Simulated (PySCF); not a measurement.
# C₄H₅AlS: NMR shifts at several levels of theory, part 2 of 2

PySCF 2.14.0. Atoms count from 0.

### 8 Shielding tensors: PBE0/cc-pVTZ

Job settings and geometry (Å):

```
{"job": {"kind": "nmr", "xc": "PBE0", "basis": "cc-pVTZ", "pop": true}, "charge": 0, "multiplicity": 1}
Al     2.485548     0.166401    -0.124067
C      0.553897     0.189982    -0.084457
C     -0.300806    -0.783224     0.416735
C     -1.677448    -0.480630     0.267359
C     -1.876461     0.730036    -0.353340
S     -0.392254     1.481288    -0.743540
H      3.269361     1.379277    -0.784633
H      3.229140    -1.091172     0.499748
H      0.064108    -1.701376     0.883347
H     -2.491332    -1.125738     0.601866
H     -2.825658     1.208616    -0.594427
```

Level: GIAO PBE0/cc-pVTZ NMR shielding, non-relativistic, gas phase.

Output:

```text
coarse grid: 10696 points
cycle   1  E = -795.6278419103  dE =  7.924e-01  |g| = 3.742e-01  |ddm| = 6.746e+00
cycle   2  E = -795.5865164816  dE =  4.133e-02  |g| = 5.346e-01  |ddm| = 1.394e+00
cycle   3  E = -795.6634893282  dE = -7.697e-02  |g| = 8.776e-02  |ddm| = 8.466e-01
cycle   4  E = -795.6653447154  dE = -1.855e-03  |g| = 4.328e-02  |ddm| = 1.827e-01
cycle   5  E = -795.6658407543  dE = -4.960e-04  |g| = 1.090e-02  |ddm| = 6.974e-02
cycle   6  E = -795.6658674911  dE = -2.674e-05  |g| = 4.406e-03  |ddm| = 1.927e-02
cycle   7  E = -795.6658721622  dE = -4.671e-06  |g| = 1.397e-03  |ddm| = 7.516e-03
final grid: 95328 points
cycle   8  E = -795.6700642530  dE = -2.680e-05  |g| = 9.340e-03  |ddm| = 7.847e-02
cycle   9  E = -795.6700283743  dE =  3.588e-05  |g| = 1.454e-02  |ddm| = 3.306e-02
cycle  10  E = -795.6700848380  dE = -5.646e-05  |g| = 1.601e-03  |ddm| = 2.135e-02
cycle  11  E = -795.6700855100  dE = -6.720e-07  |g| = 5.580e-04  |ddm| = 2.777e-03
cycle  12  E = -795.6700855895  dE = -7.951e-08  |g| = 9.319e-05  |ddm| = 8.008e-04
cycle  13  E = -795.6700855908  dE = -1.307e-09  |g| = 6.565e-05  |ddm| = 1.925e-04
cycle  14  E = -795.6700855919  dE = -1.121e-09  |g| = 1.268e-05  |ddm| = 9.818e-05
cycle  15  E = -795.6700855919  dE = -4.320e-11  |g| = 3.497e-06  |ddm| = 2.223e-05
converged SCF energy = -795.6700855919

GIAO shielding tensors (ppm)
atom      isotropic    diamagn.    paramagn.     s11        s22        s33       span
  0 Al     318.086     800.718    -482.632    268.357    310.994    374.907    106.550
  1 C       37.914     245.441    -207.527    -45.461     -5.089    164.291    209.752
  2 C       40.501     253.443    -212.942    -49.958     25.774    145.687    195.645
  3 C       55.268     255.265    -199.997    -28.959     42.039    152.724    181.683
  4 C       43.449     254.354    -210.905    -53.124     36.276    147.193    200.317
  5 S      253.156    1057.890    -804.734    128.709    228.094    402.666    273.957
  6 H       25.928      28.280      -2.352     22.719     25.115     29.949      7.230
  7 H       25.866      28.609      -2.742     22.916     24.691     29.991      7.075
  8 H       23.434      31.090      -7.656     20.628     22.944     26.729      6.101
  9 H       23.837      29.904      -6.067     21.092     23.859     26.561      5.469
 10 H       23.277      29.193      -5.916     20.848     22.621     26.362      5.514
```

Wall time 68 s (1 thread of Arm Neoverse N1, shared host); peak memory 1.1 GiB.

This run: δ C1 149.4, C2 146.8, C4 143.8, C3 132.0, H10 8.01, H8 7.86 ppm.

### 9 NMR shieldings: PBE0/aug-cc-pVDZ

Settings changed since step 8:

```diff
@@ -1,2 +1,2 @@
-{"job": {"kind": "nmr", "xc": "PBE0", "basis": "cc-pVTZ", "pop": true}, "charge": 0, "multiplicity": 1}
+{"job": {"kind": "nmr", "xc": "PBE0", "basis": "aug-cc-pVDZ", "pop": true}, "charge": 0, "multiplicity": 1}
 Al     2.485548     0.166401    -0.124067
```

Level: GIAO PBE0/aug-cc-pVDZ NMR shielding, non-relativistic, gas phase.

Output:

```text
coarse grid: 10696 points
cycle   1  E = -795.5622910472  dE =  8.308e-01  |g| = 3.385e-01  |ddm| = 1.132e+01
cycle   2  E = -795.5265470237  dE =  3.574e-02  |g| = 4.887e-01  |ddm| = 3.134e+00
cycle   3  E = -795.5946150805  dE = -6.807e-02  |g| = 7.767e-02  |ddm| = 1.392e+00
cycle   4  E = -795.5961834018  dE = -1.568e-03  |g| = 3.687e-02  |ddm| = 2.753e-01
cycle   5  E = -795.5965645490  dE = -3.811e-04  |g| = 9.189e-03  |ddm| = 1.035e-01
cycle   6  E = -795.5965842904  dE = -1.974e-05  |g| = 4.207e-03  |ddm| = 3.438e-02
cycle   7  E = -795.5965891450  dE = -4.855e-06  |g| = 1.096e-03  |ddm| = 1.321e-02
final grid: 95328 points
cycle   8  E = -795.6114959874  dE = -6.850e-06  |g| = 8.946e-03  |ddm| = 2.140e-01
cycle   9  E = -795.6114584191  dE =  3.757e-05  |g| = 1.438e-02  |ddm| = 7.000e-02
cycle  10  E = -795.6115180929  dE = -5.967e-05  |g| = 1.349e-03  |ddm| = 4.109e-02
cycle  11  E = -795.6115186069  dE = -5.140e-07  |g| = 3.477e-04  |ddm| = 3.591e-03
cycle  12  E = -795.6115186394  dE = -3.254e-08  |g| = 6.473e-05  |ddm| = 1.074e-03
cycle  13  E = -795.6115186399  dE = -4.959e-10  |g| = 5.108e-05  |ddm| = 3.183e-04
cycle  14  E = -795.6115186407  dE = -7.219e-10  |g| = 8.528e-06  |ddm| = 1.606e-04
converged SCF energy = -795.6115186407

GIAO shielding tensors (ppm)
atom      isotropic    diamagn.    paramagn.     s11        s22        s33       span
  0 Al     381.811     806.471    -424.659    329.319    377.154    438.961    109.642
  1 C       48.692     250.822    -202.130    -30.761      6.806    170.031    200.792
  2 C       55.966     213.771    -157.805    -29.575     41.180    156.293    185.869
  3 C       70.033     225.246    -155.213    -10.220     57.825    162.494    172.713
  4 C       56.153     246.268    -190.115    -37.731     49.639    156.552    194.283
  5 S      296.932    1053.245    -756.313    179.358    271.208    440.229    260.871
  6 H       25.834      26.910      -1.076     22.720     24.984     29.797      7.077
  7 H       25.767      28.452      -2.685     22.929     24.510     29.863      6.934
  8 H       23.483      34.544     -11.061     20.724     22.927     26.797      6.073
  9 H       23.867      35.888     -12.021     21.199     23.881     26.521      5.322
 10 H       23.308      39.492     -16.185     20.958     22.531     26.434      5.475
```

Run time: 42 s. Hardware: 1 thread of Arm Neoverse N1, shared host; peak memory 0.89 GiB.

Key values: δ C1 146.4, C2 139.2, C4 139.0, C3 125.1, H10 8.09, H8 7.91 ppm.

### 10 Shielding tensors: PBE0/IGLO-III

Settings changed since step 9:

```diff
@@ -1,2 +1,2 @@
-{"job": {"kind": "nmr", "xc": "PBE0", "basis": "aug-cc-pVDZ", "pop": true}, "charge": 0, "multiplicity": 1}
+{"job": {"kind": "nmr", "xc": "PBE0", "basis": "IGLO-III", "pop": true}, "charge": 0, "multiplicity": 1}
 Al     2.485548     0.166401    -0.124067
```

With the program's defaults for keys left out, this is: GIAO PBE0/IGLO-III NMR shielding, non-relativistic, gas phase.

Output:

```text
coarse grid: 10696 points
cycle   1  E = -795.6257980032  dE =  7.447e-01  |g| = 4.103e-01  |ddm| = 2.670e+00
cycle   2  E = -795.5833595533  dE =  4.244e-02  |g| = 5.468e-01  |ddm| = 6.402e-01
cycle   3  E = -795.6601650029  dE = -7.681e-02  |g| = 1.126e-01  |ddm| = 4.410e-01
cycle   4  E = -795.6632301310  dE = -3.065e-03  |g| = 4.919e-02  |ddm| = 1.349e-01
cycle   5  E = -795.6638589024  dE = -6.288e-04  |g| = 1.209e-02  |ddm| = 4.393e-02
cycle   6  E = -795.6638885153  dE = -2.961e-05  |g| = 4.992e-03  |ddm| = 1.192e-02
cycle   7  E = -795.6638938331  dE = -5.318e-06  |g| = 1.765e-03  |ddm| = 5.004e-03
final grid: 95328 points
cycle   8  E = -795.6677708684  dE = -5.892e-05  |g| = 9.824e-03  |ddm| = 4.404e-02
cycle   9  E = -795.6677356938  dE =  3.517e-05  |g| = 1.474e-02  |ddm| = 1.608e-02
cycle  10  E = -795.6677900509  dE = -5.436e-05  |g| = 1.973e-03  |ddm| = 1.139e-02
cycle  11  E = -795.6677909671  dE = -9.162e-07  |g| = 8.232e-04  |ddm| = 1.812e-03
cycle  12  E = -795.6677911418  dE = -1.747e-07  |g| = 1.230e-04  |ddm| = 5.583e-04
cycle  13  E = -795.6677911436  dE = -1.762e-09  |g| = 8.954e-05  |ddm| = 1.454e-04
cycle  14  E = -795.6677911457  dE = -2.089e-09  |g| = 1.327e-05  |ddm| = 6.282e-05
cycle  15  E = -795.6677911457  dE = -4.479e-11  |g| = 3.096e-06  |ddm| = 1.100e-05
converged SCF energy = -795.6677911457

GIAO shielding tensors (ppm)
atom      isotropic    diamagn.    paramagn.     s11        s22        s33       span
  0 Al     320.897     799.374    -478.477    265.915    325.801    370.976    105.061
  1 C       29.841     257.485    -227.644    -55.320    -14.871    159.714    215.034
  2 C       33.334     256.112    -222.778    -59.511     18.477    141.035    200.546
  3 C       48.259     255.811    -207.551    -38.535     35.388    147.924    186.459
  4 C       36.245     257.809    -221.564    -63.797     30.422    142.111    205.908
  5 S      216.776    1060.498    -843.722     89.030    187.880    373.418    284.388
  6 H       26.030      28.837      -2.807     22.819     25.228     30.043      7.225
  7 H       25.962      28.991      -3.029     23.011     24.777     30.098      7.088
  8 H       23.504      31.769      -8.265     20.646     23.062     26.803      6.157
  9 H       23.902      29.836      -5.935     21.084     24.026     26.595      5.510
 10 H       23.362      29.781      -6.419     20.901     22.713     26.472      5.571
```

It took 67 s on 1 thread of Arm Neoverse N1, shared host; peak memory 1 GiB.

Key values: δ C1 153.9, C2 150.4, C4 147.5, C3 135.5, H10 8.01, H8 7.87 ppm.

### 11 NMR shieldings: PBE0/pcSseg-0

Settings changed since step 10:

```diff
@@ -1,2 +1,2 @@
-{"job": {"kind": "nmr", "xc": "PBE0", "basis": "IGLO-III", "pop": true}, "charge": 0, "multiplicity": 1}
+{"job": {"kind": "nmr", "xc": "PBE0", "basis": "pcSseg-0", "pop": true}, "charge": 0, "multiplicity": 1}
 Al     2.485548     0.166401    -0.124067
```

Method: GIAO PBE0/pcSseg-0 NMR shielding, non-relativistic, gas phase.

Output:

```text
coarse grid: 10696 points
cycle   1  E = -794.4231524510  dE =  7.380e-01  |g| = 2.616e-01  |ddm| = 3.812e+00
cycle   2  E = -794.4138355454  dE =  9.317e-03  |g| = 3.222e-01  |ddm| = 7.552e-01
cycle   3  E = -794.4420265017  dE = -2.819e-02  |g| = 7.913e-02  |ddm| = 5.305e-01
cycle   4  E = -794.4437835727  dE = -1.757e-03  |g| = 2.410e-02  |ddm| = 1.422e-01
cycle   5  E = -794.4439315327  dE = -1.480e-04  |g| = 9.107e-03  |ddm| = 4.661e-02
cycle   6  E = -794.4439548988  dE = -2.337e-05  |g| = 2.552e-03  |ddm| = 1.683e-02
cycle   7  E = -794.4439565316  dE = -1.633e-06  |g| = 9.265e-04  |ddm| = 4.408e-03
final grid: 95328 points
cycle   8  E = -794.4943491632  dE = -8.980e-06  |g| = 6.378e-03  |ddm| = 2.178e-02
cycle   9  E = -794.4943361531  dE =  1.301e-05  |g| = 9.165e-03  |ddm| = 2.122e-02
cycle  10  E = -794.4943601538  dE = -2.400e-05  |g| = 7.008e-04  |ddm| = 1.440e-02
cycle  11  E = -794.4943602965  dE = -1.427e-07  |g| = 1.908e-04  |ddm| = 1.197e-03
cycle  12  E = -794.4943603062  dE = -9.698e-09  |g| = 4.515e-05  |ddm| = 3.112e-04
cycle  13  E = -794.4943603067  dE = -5.093e-10  |g| = 2.392e-05  |ddm| = 1.036e-04
converged SCF energy = -794.4943603067

GIAO shielding tensors (ppm)
atom      isotropic    diamagn.    paramagn.     s11        s22        s33       span
  0 Al     285.209     793.500    -508.291    206.180    282.117    367.331    161.151
  1 C       34.571     264.674    -230.103    -53.935     -5.843    163.492    217.426
  2 C       41.579     256.511    -214.932    -46.399     24.652    146.484    192.882
  3 C       56.642     260.209    -203.566    -27.417     41.248    156.096    183.512
  4 C       38.359     271.707    -233.349    -59.174     25.707    148.543    207.718
  5 S      270.835    1055.576    -784.741    170.098    204.954    437.452    267.354
  6 H       26.394      28.132      -1.738     24.029     25.061     30.094      6.065
  7 H       26.315      28.098      -1.783     24.025     24.864     30.058      6.033
  8 H       25.187      30.125      -4.938     21.875     25.470     28.217      6.343
  9 H       25.641      28.964      -3.323     22.754     25.634     28.536      5.782
 10 H       25.329      31.190      -5.861     23.112     24.658     28.217      5.105
```

Run time: 10 s. Hardware: 1 thread of Arm Neoverse N1, shared host; peak memory 0.45 GiB.

This run: δ C1 158.9, C4 155.2, C2 151.9, C3 136.9, H8 7.64, H10 7.50 ppm.

### 12 Side by side: NMR shifts

Shifts (ppm) of some atoms, chosen among heavy atoms and hydrogens apart, means over like atoms, with basis size and wall time:

```tsv
run	C1	C2	C4	H10	H6	Al0	S5	functions	time
PBE0/6-31G*	139.2	135.9	133.9	7.53	5.94	164.6	247	102	16 s
PBE0/6-311+G(2d,p)	148.4	145.8	143.0	8.04	5.57	174.4	296	208	44 s
PBE0/def2-SVP	143.9	139.2	138.8	7.53	5.43	157.7	264	117	18 s
PBE0/def2-TZVP	150.1	147.9	144.2	8.00	5.54	170.2	305	228	55 s
PBE0/cc-pVDZ	146.3	140.9	139.7	7.74	5.54	153.9	247	117	20 s
PBE0/cc-pVTZ	149.4	146.8	143.8	8.01	5.39	174.6	272	258	68 s
PBE0/aug-cc-pVDZ	146.4	139.2	139.0	8.09	5.59	159.3	261	191	42 s
PBE0/IGLO-III	153.9	150.4	147.5	8.01	5.38	164.0	302	278	67 s
PBE0/pcSseg-0	158.9	151.9	155.2	7.50	6.48	190.7	245	72	10 s
```

### 13 Outcome

The summary covers parts 1 to 2.

| quantity | value |
| --- | --- |
| point group | Cs |
| rotational constants (main isotopes) | 5.27, 1.76, 1.32 GHz |
| ¹³C shifts against TMS (PBE0/6-31G*) | 139.2, 135.9, 133.9, 121.0 ppm |
| ¹H shifts against TMS (PBE0/6-31G*, means over atoms taken as alike) | 7.68, 7.53, 7.18, 5.94 ppm |
| ²⁷Al shifts against AlH4- (PBE0/6-31G*) | 164.6 ppm |
| ³³S shifts against CS2 (PBE0/6-31G*) | 247 ppm |
| range of the shift of S5 | 245 to 305 ppm |

Single values in the summary come from the first run of each kind that ended normally (PBE0/6-31G*), which need not be the best level. The optimisation took 28 steps and gained 0.819 eV; among the close pairs (by a distance rule), Al0–S5 changed most, from 2.649 to 3.224 Å. No frequency check was run at this level, so the end point may be a saddle. At PBE0/6-31G*: Shielding is most anisotropic at S5 (span 235 ppm, paramagnetic term -761 ppm). NICS(1)zz of -30 ppm above the planar ring from C1 marks a diatropic (aromatic) ring current. Across the 9 runs the shift of S5 moves most, between 245 (PBE0/pcSseg-0) and 305 ppm (PBE0/def2-TZVP).
